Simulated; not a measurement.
# Gd3S: a trial structure relaxed, part 2 of 2

Aim: relax a trial structure of Gd3S and see where it ends.

DFT PBE, scalar-relativistic, plane waves, PAW.

**4. Relaxation on the finer mesh**

The end of the coarse run is made exact in the group found at a tolerance of 0.06 Å and reduced to its primitive cell.

File input.yaml:

```yaml
crystal:
  lattice:
    - [5.3569657966, 0.0, 0.0]
    - [0.0, 5.3569657966, 0.0]
    - [0.0, 0.0, 5.3569657966]
  atoms:
    - { symbol: Gd, position: [0.0, 0.5, 0.5], spin: 7.79 }
    - { symbol: Gd, position: [0.5, 0.0, 0.5], spin: 7.79 }
    - { symbol: Gd, position: [0.5, 0.5, 0.0], spin: 7.79 }
    - { symbol: S, position: [0.5, 0.5, 0.5] }
basis:
  ecutwfc: 420
kpoints:
  mp_grid: { grid: [10, 10, 10] }
hamiltonian:
  xc: pbe
scf:
  occupations: { method: gaussian, width: 0.1 }
output:
  forces: true
  stress: true
  eigenvalues: true
  populations: true
magnetization:
  spin_polarized: true
relax:
  adjacent_minimum: "off"
  f_tol: 0.01
  max_steps: 80
  cell: { stress_tol: 0.05 }
```

On the command line:

```bash
$ dft run input.yaml --threads 1 --pin off --max-ram 2560MiB --backend cpu --events-out ev --progress --plain --runs-dir out
```

Standard output (excerpt; [...] marks lines left out):

```text
Warning: where an SCF of this run starts from atoms to list the orders of its open shells, Gd (sites 0, 1, 2, from 0) starts with 6.64 μB on its 4f shell and 0.64 μB on its 5d shell, in the place of the 7.79 μB that the deck gives it: its open shells can hold no more by Hund's first rule. [...]
Warning: RAYON_NUM_THREADS=1 ignored (pool sized by the plan → 1); use --threads N
Gd: projections on atomic orbitals take those of the free atom [Kr 4d10] 4f7 5s2 5p6 5d1 6s2, of charge +0.00 (hamiltonian.pseudopotentials.projection_atoms); the dataset's partial waves leave at most 2.5e-4 of an orbital's norm unspanned inside its sphere
[...]
Pseudopotentials: kind: paw
Pseudopotential: Gd, paw, valence charge 18, recommended cutoff 420 eV (normal), Gd.paw
Pseudopotential: S, paw, valence charge 6, recommended cutoff 420 eV (normal), S.paw
Functional definition: PBE
[...]
Crystal: 4 atoms, lattice volume = 153.729 Å³
[...]
--- Stress (GPa, compression-positive) ---
       -0.024283       0.000000      -0.000000
        0.000000      -0.024283       0.000000
       -0.000000       0.000000      -0.024283
  P = ⅓ Tr σ = -0.0243 GPa (-0.243 kbar)
--- Band table (eV; the first three rows and the last of 112) ---
[...]
--- Relaxed structure (2 steps of the walk, 2 accepted, 1 SCFs on fresh bases) ---
  F+E_penalty+E_count = -28900.12433297 eV   max|allowed force component| = 1.782e-29 eV/Å   (the final SCF, on the basis selected at the relaxed cell)
  cell:  # Å, volume = 154.4296 Å³
    - [5.36508802267665, 3.209883240645393e-35, -4.81482486096809e-35]
    - [3.209883240645393e-35, 5.36508802267665, 0.0]
    - [-4.81482486096809e-35, 0.0, 5.36508802267665]
  atoms:
    - { symbol: Gd, position: [-2.7248836219389935e-48, 0.5, 0.5] }
    - { symbol: Gd, position: [0.5, -8.174316770228219e-48, 0.5] }
    - { symbol: Gd, position: [0.5, 0.5, 8.17465086581698e-48] }
    - { symbol: S, position: [0.5, 0.5, 0.5] }
--- Löwdin populations: 4 sites ---
  site symbol       q [e]    m [muB]
     0     Gd     17.8916     7.8929
     1     Gd     17.8916     7.8929
     2     Gd     17.8916     7.8929
     3      S      6.0329    -0.0369
  spilling = 0.004871 (of n_electrons = 60.000000)
```

It took 6.3 min on 1 thread of Arm Neoverse N1, shared host; peak memory 0.83 GiB.

Step by step:

| step | energy from step 1 (eV/cell) | largest force component (eV/Å) | pressure (GPa) | volume (Å³) |
| --- | --- | --- | --- | --- |
| 1 | 0.0000 | 0.0000 | 0.13 | 153.73 |
| 2 | -0.0001 | 0.0000 | -0.02 | 154.43 |
| 3 | -0.0002 | 0.0000 | -0.02 | 154.43 |

Step 1 is the start. Step 3 repeats the geometry before it on a plane-wave basis chosen anew for that cell, so its energy need not be comparable with the rows above.

|  | before | after | change |
| --- | --- | --- | --- |
| a (Å) | 5.357 | 5.365 | +0.2 % |
| b (Å) | 5.357 | 5.365 | +0.2 % |
| c (Å) | 5.357 | 5.365 | +0.2 % |
| volume (Å³/atom) | 38.43 | 38.61 | +0.5 % |
| shortest distance (Å) | 2.678 | 2.683 | +0.2 % |
| space group (0.01 Å) | Pm-3m | Pm-3m | same |

The run keeps the 48 symmetry operations of the start, so it could not have lowered the symmetry.

By site:

```
atom  moment in the atom's sphere (μB)  Löwdin electrons
 Gd1                              7.07             17.89
 Gd2                              7.07             17.89
 Gd3                              7.07             17.89
  S4                              0.02              6.03
```

The Löwdin counts miss 0.29 of the 60 electrons, which the atomic orbitals do not span, so they are no charges.

**5. Changing settings: ecutrho_ratio 8, xc pbesol, ecutwfc left out**

File input.yaml:

```yaml
crystal:
  lattice:
    - [5.3650880227, 0.0, 0.0]
    - [0.0, 5.3650880227, 0.0]
    - [0.0, 0.0, 5.3650880227]
  atoms:
    - { symbol: Gd, position: [0.0, 0.5, 0.5], spin: 7.79 }
    - { symbol: Gd, position: [0.5, 0.0, 0.5], spin: 7.79 }
    - { symbol: Gd, position: [0.5, 0.5, 0.0], spin: 7.79 }
    - { symbol: S, position: [0.5, 0.5, 0.5] }
basis:
  ecutrho_ratio: 8
kpoints:
  mp_grid: { grid: [10, 10, 10] }
hamiltonian:
  xc: pbesol
scf:
  occupations: { method: gaussian, width: 0.1 }
output:
  forces: true
  eigenvalues: true
  stress: true
magnetization:
  spin_polarized: true
```

On the command line:

```bash
$ dft run input.yaml --threads 1 --pin off --max-ram 2560MiB --backend cpu --events-out ev --progress --plain --runs-dir out
```

Standard output (excerpt; [...] marks lines left out):

```text
Warning: where an SCF of this run starts from atoms to list the orders of its open shells, Gd (sites 0, 1, 2, from 0) starts with 6.64 μB on its 4f shell and 0.64 μB on its 5d shell, in the place of the 7.79 μB that the deck gives it: its open shells can hold no more by Hund's first rule. [...]
Warning: RAYON_NUM_THREADS=1 ignored (pool sized by the plan → 1); use --threads N
[...]
[... 3 set-up lines as earlier in the session ...]
Functional definition: PBEsol
[...]
Crystal: 4 atoms, lattice volume = 154.430 Å³
Basis set: ecut = 420 eV, 2969 PW (Γ), exchange–correlation on 108×108×108 points (8 copies of the dense FFT grid, shifted against one another)
Bands: 51, of which v1, the nominal top of the filled ones, is band 30 counted from 1 (29 counted from 0)
[... 1 set-up line as earlier in the session ...]
Space group: Pm-3m (ITA 221), of the structure as read, at distance tolerance 5.4e-5 Å
[...]
SCF converged after 11 iterations
Magnetization: 23.7676 μB (41.8838 up, 18.1162 down)
Absolute magnetization: 23.8027 μB (∫|ρ↑−ρ↓|, with the PAW one-centre terms)
Spin contamination: 0.0288 ħ² per cell (⟨S²⟩ above its minimum at these occupations)
Per-site moments (μB) at R_I (Å): [(7.06491877637296, 1.1065494046818751), (7.064918776372958, 1.1065494046818751), (7.06491877637296, 1.1065494046818751), (0.017249575414753207, 1.1065494046818751)]
Free energy (F): -28570.202446 eV
[...]
E sigma→0 (E₀):  -28570.172792 eV
Entropy (-TS):   -0.059308 eV (-14.827 meV/atom)
Fermi energy:    8.103563 eV
[...]
--- Forces (eV/Å), atoms counted from 1 ---
  atom   1  Gd     0.00000000     0.00000000     0.00000000
  atom   2  Gd    -0.00000000    -0.00000000     0.00000000
  atom   3  Gd     0.00000000    -0.00000000    -0.00000000
  atom   4  S      0.00000000    -0.00000000     0.00000000
[...]
--- Stress (GPa, compression-positive) ---
       -1.801003      -0.000000       0.000000
        0.000000      -1.801003       0.000000
        0.000000       0.000000      -1.801003
  P = ⅓ Tr σ = -1.8010 GPa (-18.010 kbar)
--- Band table (eV; the first three rows and the last of 112) ---
[...]
```

It took 2.6 min on 1 thread of Arm Neoverse N1, shared host; peak memory 0.95 GiB.

```
    run     ending   energy change  pressure (GPa)  gap (eV)  abs. moment (μB)  force (eV/Å)  cycles     time
 step 4  converged               -             0.0      0.00             23.81          0.00       -  6.3 min
variant  converged  not comparable            -1.8      0.00             23.80          0.00      11  2.6 min
```

Total energies don't compare across a change of functional; the pressure goes from 0.0 to -1.8 GPa. The numerical grids changed too.

**6. Outcome**

The summary covers parts 1 to 2. Changes of volume or cell count from the first structure of part 1.

| quantity | value |
| --- | --- |
| symmetry at the end (tolerance 0.05 Å) | space group Pm-3m (No. 221) |
| conventional cell | a = 5.365 Å, b = 5.365 Å, c = 5.365 Å, α = 90.00°, β = 90.00°, γ = 90.00° |
| volume | 38.61 Å³/atom |
| energy over the elements | -0.34 eV/atom |
| gap on the mesh | none (metal) |
| total moment | 23.77 μB/cell |

What this shows: The space group Pm-3m (No. 221) is kept, and the volume per atom grows by 37.3 % from the first guess. It lies below the elements, which doesn't yet make it stable: competing phases were not computed in this session. No finished test with a distortion of lower symmetry is shown, so the end may be a saddle point. Spin-orbit coupling is left out for Gd. The open f shell has no Hubbard U here, which places its levels poorly. Other magnetic orders were not searched.
